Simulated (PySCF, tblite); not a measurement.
# C3H9BFP: geometry, infrared bands and NMR shifts

Aim: predict the infrared bands and NMR shifts of C3H9BFP (`F[C@@H]1C[C@H]1[BH2-][PH3+]`).

Computed with tblite 0.8.0 and PySCF 2.14.0, with density-fitted response routines of our own, on a single molecule in the gas phase. Atoms count from 0, in the outputs and in this text.

**1. The molecule as given**

15 atoms, charge 0, multiplicity 1; geometry from: force field or distance geometry start.

Bonds of the start (Å): F0–C1 1.39, C1–C2 1.52, C2–C3 1.51, C3–B4 1.60, B4–P5 1.89, C3–C1 1.52, C1–H6 1.11, C2–H7 1.11, C2–H8 1.11, C3–H9 1.12, B4–H10 1.19, B4–H11 1.20, P5–H12 1.42, P5–H13 1.41, P5–H14 1.42.

**2. Optimising the geometry with GFN2-xTB**

The job: settings as JSON, then the geometry in Å.

```
{"job": {"kind": "relax", "xc": "GFN2-xTB", "basis": "xTB"}, "charge": 0, "multiplicity": 1}
F     -1.525200     0.862400     2.114000
C     -1.294000     0.687500     0.755800
C     -1.885700    -0.601500     0.222000
C     -0.394300    -0.501200     0.456900
B      0.513700    -0.376300    -0.850000
P      2.162000     0.434400    -0.411000
H     -1.280300     1.554800     0.068700
H     -2.227300    -0.511100    -0.832600
H     -2.446100    -1.198900     0.972900
H     -0.038800    -1.073600     1.357300
H      0.719800    -1.463100    -1.300100
H     -0.027100     0.279100    -1.693700
H      2.831600    -0.360500     0.549300
H      2.962600     0.555900    -1.568600
H      1.924800     1.720100     0.137200
```

The run is started by

```
OMP_NUM_THREADS=1 python probes_run.py task.json out
```

This one command runs all jobs of the session in turn.

The program printed:

```text
step      E/eV     max force
  0    -528.82176    1.481
  1    -528.99993    1.145
  2    -529.24990    1.045
  3    -529.31966    0.804
  4    -529.39003    0.669
  5    -529.41464    0.499
  6    -529.43434    0.285
  7    -529.44402    0.235
  8    -529.45452    0.250
  9    -529.46227    0.288
 10    -529.46855    0.206
 11    -529.47340    0.182
 12    -529.47742    0.160
 13    -529.48036    0.126
 14    -529.48259    0.122
 15    -529.48462    0.115
 16    -529.48656    0.106
 17    -529.48818    0.116
 18    -529.48945    0.091
 19    -529.49062    0.106
 20    -529.49179    0.091
 21    -529.49281    0.119
 22    -529.49362    0.115
 23    -529.49439    0.075
 24    -529.49513    0.070
 25    -529.49571    0.064
 26    -529.49613    0.080
 27    -529.49650    0.071
 28    -529.49687    0.063
 29    -529.49721    0.047
 30    -529.49744    0.036
 31    -529.49763    0.033
 32    -529.49787    0.042
 33    -529.49818    0.052
 34    -529.49849    0.045
 35    -529.49873    0.033
 36    -529.49895    0.037
 37    -529.49926    0.049
 38    -529.49972    0.066
 39    -529.50031    0.071
 40    -529.50093    0.057
 41    -529.50155    0.061
 42    -529.50223    0.070
 43    -529.50296    0.076
 44    -529.50371    0.074
 45    -529.50440    0.063
 46    -529.50500    0.060
 47    -529.50552    0.072
 48    -529.50592    0.057
 49    -529.50617    0.038
 50    -529.50634    0.041
 51    -529.50648    0.032
 52    -529.50660    0.025
 53    -529.50670    0.024
 54    -529.50680    0.034
 55    -529.50694    0.042
 56    -529.50711    0.038
 57    -529.50725    0.031
 58    -529.50734    0.024
 59    -529.50742    0.026
 60    -529.50754    0.035
 61    -529.50770    0.035
 62    -529.50787    0.034
 63    -529.50797    0.023
 64    -529.50802    0.017
 65    -529.50806    0.017
 66    -529.50811    0.025
 67    -529.50816    0.025
 68    -529.50821    0.017
 69    -529.50824    0.013
 70    -529.50826    0.012
 71    -529.50829    0.018
 72    -529.50834    0.022
 73    -529.50842    0.024
 74    -529.50852    0.028
 75    -529.50862    0.027
 76    -529.50874    0.029
 77    -529.50890    0.037
 78    -529.50911    0.039
 79    -529.50934    0.036
 80    -529.50952    0.036
 81    -529.50968    0.036
 82    -529.50987    0.036
 83    -529.51009    0.037
 84    -529.51025    0.025
 85    -529.51031    0.014
 86    -529.51033    0.010
 87    -529.51034    0.011
 88    -529.51036    0.014
 89    -529.51038    0.013
 90    -529.51040    0.011
 91    -529.51041    0.012
 92    -529.51043    0.011
 93    -529.51044    0.010
 94    -529.51046    0.010
 95    -529.51048    0.009
```

Along the way: (not every step is listed)

| step | energy from step 0 (eV) | largest force (eV/Å) |
| --- | --- | --- |
| 0 | 0.0000 | 1.4813 |
| 1 | -0.1782 | 1.1452 |
| 2 | -0.4281 | 1.0450 |
| 3 | -0.4979 | 0.8041 |
| 4 | -0.5683 | 0.6689 |
| 5 | -0.5929 | 0.4993 |
| 6 | -0.6126 | 0.2853 |
| 7 | -0.6223 | 0.2355 |
| 8 | -0.6328 | 0.2499 |
| 16 | -0.6648 | 0.1056 |
| 24 | -0.6734 | 0.0699 |
| 32 | -0.6761 | 0.0425 |
| 40 | -0.6792 | 0.0573 |
| 48 | -0.6842 | 0.0573 |
| 56 | -0.6853 | 0.0378 |
| 64 | -0.6863 | 0.0165 |
| 72 | -0.6866 | 0.0224 |
| 80 | -0.6878 | 0.0361 |
| 88 | -0.6886 | 0.0136 |
| 90 | -0.6886 | 0.0114 |
| 91 | -0.6886 | 0.0120 |
| 92 | -0.6887 | 0.0110 |
| 93 | -0.6887 | 0.0105 |
| 94 | -0.6887 | 0.0104 |
| 95 | -0.6887 | 0.0093 |

Distances of close pairs at the start and the end, largest changes first:

| bond | before (Å) | after (Å) | change (Å) |
| --- | --- | --- | --- |
| B4–P5 | 1.889 | 1.931 | +0.043 |
| C3–H9 | 1.125 | 1.087 | -0.037 |
| P5–H14 | 1.418 | 1.382 | -0.036 |
| C2–H7 | 1.112 | 1.079 | -0.033 |
| P5–H12 | 1.415 | 1.383 | -0.033 |
| C2–H8 | 1.111 | 1.080 | -0.031 |
| P5–H13 | 1.413 | 1.386 | -0.027 |
| C1–C2 | 1.515 | 1.489 | -0.026 |

The next job starts from the end point, and lists it.

**3. Harmonic vibrations with GFN2-xTB**

The job: settings as JSON, then the geometry in Å.

```
{"job": {"kind": "ir", "xc": "GFN2-xTB", "basis": "xTB"}, "charge": 0, "multiplicity": 1}
F     -1.205994     0.926688     2.117506
C     -1.164838     0.638644     0.773868
C     -1.951155    -0.524715     0.278449
C     -0.441108    -0.589205     0.320334
B      0.458508    -0.557925    -1.024996
P      2.002694     0.434871    -0.424929
H     -1.119049     1.564627     0.210670
H     -2.439125    -0.432299    -0.679659
H     -2.509016    -1.093371     1.007537
H     -0.066424    -1.192629     1.143625
H      0.861277    -1.622739    -1.371077
H     -0.013658     0.082106    -1.911442
H      2.711547    -0.081528     0.643838
H      3.090166     0.766781    -1.217459
H      1.781761     1.688684     0.111822
```

The program printed:

```text
mode    cm-1     km/mol
  1      61.7      7.84
  2      89.3     12.80
  3     151.7      0.45
  4     213.8      3.08
  5     267.8      8.50
  6     336.3      1.32
  7     382.0      3.06
  8     411.2      8.86
  9     426.8      6.98
 10     581.8      0.62
 11     727.7      2.30
 12     799.3      5.77
 13     830.4     24.76
 14     896.9      1.46
 15     908.1      2.91
 16     969.9    291.20
 17    1002.6     16.34
 18    1032.1      7.93
 19    1045.3     44.26
 20    1066.5     54.57
 21    1070.6      3.70
 22    1098.5     20.19
 23    1103.3     18.15
 24    1114.1     18.81
 25    1139.8     27.71
 26    1188.4     35.70
 27    1235.8      0.60
 28    1257.8      7.63
 29    1377.3     35.91
 30    1454.7     19.70
 31    2342.2    150.33
 32    2382.4    144.15
 33    2393.2    128.59
 34    2448.9    134.11
 35    2459.5    126.10
 36    3002.7     23.03
 37    3015.9     55.53
 38    3086.0     23.91
 39    3100.0     32.01
```

The strongest bands and the atoms that carry them (share of the mass-weighted mode):

| cm⁻¹ | km/mol | atoms |
| --- | --- | --- |
| 970 | 291.2 | H11 32 %, H10 22 %, B4 11 % |
| 1066 | 54.6 | H13 25 %, H14 21 %, H12 21 % |
| 2342 | 150.3 | H13 82 % |
| 2382 | 144.2 | H12 66 %, H14 16 %, H13 14 % |
| 2393 | 128.6 | H14 74 %, H12 22 % |
| 2449 | 134.1 | H11 87 % |
| 2460 | 126.1 | H10 88 % |
| 3016 | 55.5 | H6 85 % |

**4. NMR shieldings: PBE0/pcSseg-1**

The job, as its differences from that of step 3:

```diff
@@ -1,2 +1,2 @@
-{"job": {"kind": "ir", "xc": "GFN2-xTB", "basis": "xTB"}, "charge": 0, "multiplicity": 1}
+{"job": {"kind": "nmr", "xc": "PBE0", "basis": "pcSseg-1"}, "charge": 0, "multiplicity": 1}
 F     -1.205994     0.926688     2.117506
```

With the program's defaults for keys left out, this is: GIAO PBE0/pcSseg-1 NMR shielding, non-relativistic, gas phase.

The program printed:

```text
coarse grid: 12640 points
cycle   1  E = -585.1502385892  dE =  7.223e-01  |g| = 5.731e-01  |ddm| = 3.312e+00
cycle   2  E = -585.1194473937  dE =  3.079e-02  |g| = 7.128e-01  |ddm| = 1.336e+00
cycle   3  E = -585.2307245528  dE = -1.113e-01  |g| = 5.269e-02  |ddm| = 7.211e-01
cycle   4  E = -585.2312121953  dE = -4.876e-04  |g| = 2.656e-02  |ddm| = 7.126e-02
cycle   5  E = -585.2313885773  dE = -1.764e-04  |g| = 3.716e-03  |ddm| = 2.717e-02
cycle   6  E = -585.2313908399  dE = -2.263e-06  |g| = 1.889e-03  |ddm| = 4.788e-03
final grid: 116712 points
cycle   7  E = -585.2732112496  dE = -3.861e-05  |g| = 9.981e-03  |ddm| = 3.184e-02
cycle   8  E = -585.2731900263  dE =  2.122e-05  |g| = 1.438e-02  |ddm| = 2.204e-02
cycle   9  E = -585.2732350215  dE = -4.500e-05  |g| = 1.096e-03  |ddm| = 1.236e-02
cycle  10  E = -585.2732352333  dE = -2.118e-07  |g| = 2.080e-04  |ddm| = 1.037e-03
cycle  11  E = -585.2732352403  dE = -6.960e-09  |g| = 5.405e-05  |ddm| = 2.498e-04
cycle  12  E = -585.2732352409  dE = -6.185e-10  |g| = 1.718e-05  |ddm| = 5.644e-05
converged SCF energy = -585.2732352409

GIAO shielding tensors (ppm)
atom      isotropic    diamagn.    paramagn.     s11        s22        s33       span
  0 F      400.113     471.502     -71.389    338.746    400.077    461.514    122.768
  1 C      106.786     247.240    -140.454     46.953     79.059    194.347    147.394
  2 C      168.693     253.609     -84.916    145.386    157.574    203.119     57.732
  3 C      177.100     251.858     -74.758    147.073    169.793    214.435     67.361
  4 B      141.010     185.992     -44.981    129.783    135.898    157.350     27.567
  5 P      493.372     967.305    -473.933    463.665    467.701    548.748     85.083
  6 H       27.651      31.309      -3.658     23.318     28.122     31.512      8.194
  7 H       31.135      30.882       0.254     25.337     28.311     39.758     14.421
  8 H       30.481      30.157       0.324     24.996     27.350     39.097     14.101
  9 H       31.596      32.382      -0.786     25.196     30.142     39.450     14.254
 10 H       29.903      28.696       1.207     25.565     29.262     34.882      9.317
 11 H       31.090      29.325       1.765     27.097     30.787     35.387      8.290
 12 H       28.109      29.894      -1.786     24.080     25.106     35.141     11.060
 13 H       27.899      28.327      -0.428     23.522     23.653     36.522     12.999
 14 H       27.992      30.530      -2.538     23.558     26.077     34.340     10.782
```

Run time: 34 s. Hardware: 1 thread of Arm Neoverse N1, shared host; peak memory 0.71 GiB.

Shifts follow as δ = σ(reference) − σ, with reference shieldings (ppm) from runs at the same level and on the same kind of geometry: 1H TMS 31.72, 13C TMS 186.9, 19F CFCl3 170.9, 31P H3PO4 318.4, 11B BF3·OEt2 100.1. The references are single molecules in the gas phase, so shifts against H2O, NH3, PH3, H3PO4 or CFCl3 are not on the usual liquid scales and can be off by tens of ppm. Atoms listed in one row are averaged.

| atoms | environment | σ (ppm) | δ (ppm) | δ scaled to CDCl3 |
| --- | --- | --- | --- | --- |
| C1 | three-membered-ring carbon bearing a halogen | 106.8 | 80.1 | 76.3 |
| C2 | three-membered-ring carbon | 168.7 | 18.2 | 15.9 |
| C3 | three-membered-ring carbon | 177.1 | 9.8 | 7.7 |
| H6 | hydrogen on a three-membered-ring carbon bearing a halogen | 27.65 | 4.07 | 3.94 |
| H12, H13, H14 | hydrogen on a phosphorus bonded to B | 28.00 | 3.72 | – |
| H10 | hydrogen on a boron bonded to C, P | 29.90 | 1.81 | – |
| H8 | hydrogen on a three-membered-ring carbon | 30.48 | 1.24 | 1.27 |
| H11 | hydrogen on a boron bonded to C, P | 31.09 | 0.63 | – |
| H7 | hydrogen on a three-membered-ring carbon | 31.14 | 0.58 | 0.65 |
| H9 | hydrogen on a three-membered-ring carbon | 31.60 | 0.12 | 0.22 |
| F0 | fluorine on an sp3 carbon | 400.1 | -229.2 | – |
| B4 | boron bonded to C, P, 2 H | 141.0 | -40.9 | – |
| P5 | phosphorus bonded to B, 3 H | 493.4 | -175.0 | – |

The scaled column applies a straight-line fit of computed shieldings to shifts measured in CDCl3, and one for carbons that bear F (root-mean-square error 0.16 ppm for H, 1.9 ppm for C).

Charges from the same density, by scheme (e):

| atoms | Mulliken | IAO | Hirshfeld | ESP fit |
| --- | --- | --- | --- | --- |
| F0 | -0.33 | -0.32 | -0.13 | -0.26 |
| C1 | 0.18 | 0.15 | 0.03 | 0.19 |
| C2 | -0.18 | -0.30 | -0.10 | -0.52 |
| C3 | -0.44 | -0.26 | -0.12 | -0.07 |
| B4 | -0.14 | -0.46 | -0.09 | -0.02 |
| P5 | 0.09 | 0.58 | 0.32 | 0.23 |

Mayer bond orders: F0–C1 0.90, C1–C2 0.98, C2–C3 0.95, C3–B4 0.86, B4–P5 0.72, C3–C1 0.93.

Ring of atoms C1, C2, C3: NICS(0) -40.1, NICS(1) -8.0, NICS(1)zz -19.3 ppm (means of both faces; NICS(1) differs between them: -9.8 and -6.3).

The two faces differ (NICS(1)zz -15.5 and -23.0 ppm).

In rings of three or four atoms NICS is ruled by the nearby σ bonds, so it says little on aromaticity.

**5. Outcome**

| quantity | value |
| --- | --- |
| strongest single infrared mode (GFN2-xTB) | 970 cm⁻¹, 291 km/mol |
| zero-point energy (GFN2-xTB) | 69.3 kcal/mol |
| 13C shifts against TMS (PBE0/pcSseg-1) | 80.1, 18.2, 9.8 ppm |
| 1H shifts against TMS (PBE0/pcSseg-1, means over atoms taken as alike) | 4.07, 3.72, 1.81, 1.24, 0.63, 0.58, 0.12 ppm |
| 19F shifts against CFCl3 (PBE0/pcSseg-1) | -229.2 ppm |
| 11B shifts against BF3·OEt2 (PBE0/pcSseg-1) | -40.9 ppm |
| 31P shifts against H3PO4 (PBE0/pcSseg-1) | -175.0 ppm |

Relaxing lowered the energy by 0.689 eV in 95 steps; the close pair that moved most is B4–P5, from 1.889 to 1.931 Å. All 39 modes are real, so the xTB geometry is a minimum. The strongest single mode, at 970 cm⁻¹, is spread over many atoms; the largest shares are those of H11, H10. GFN2-xTB is a fitted tight-binding method: band positions and strengths are rough. Its intensities can rank the bands wrongly. The most deshielded carbon is C1 (three-membered-ring carbon bearing a halogen), at 80.1 ppm: deshielded by the electronegative neighbour. H6 (hydrogen on a three-membered-ring carbon bearing a halogen) lies farthest downfield among hydrogen, at 4.07 ppm; its carbon carries F, an electronegative neighbour. At PBE0/pcSseg-1: The widest tensor belongs to C1: span 147 ppm, with a paramagnetic part of -140 ppm.
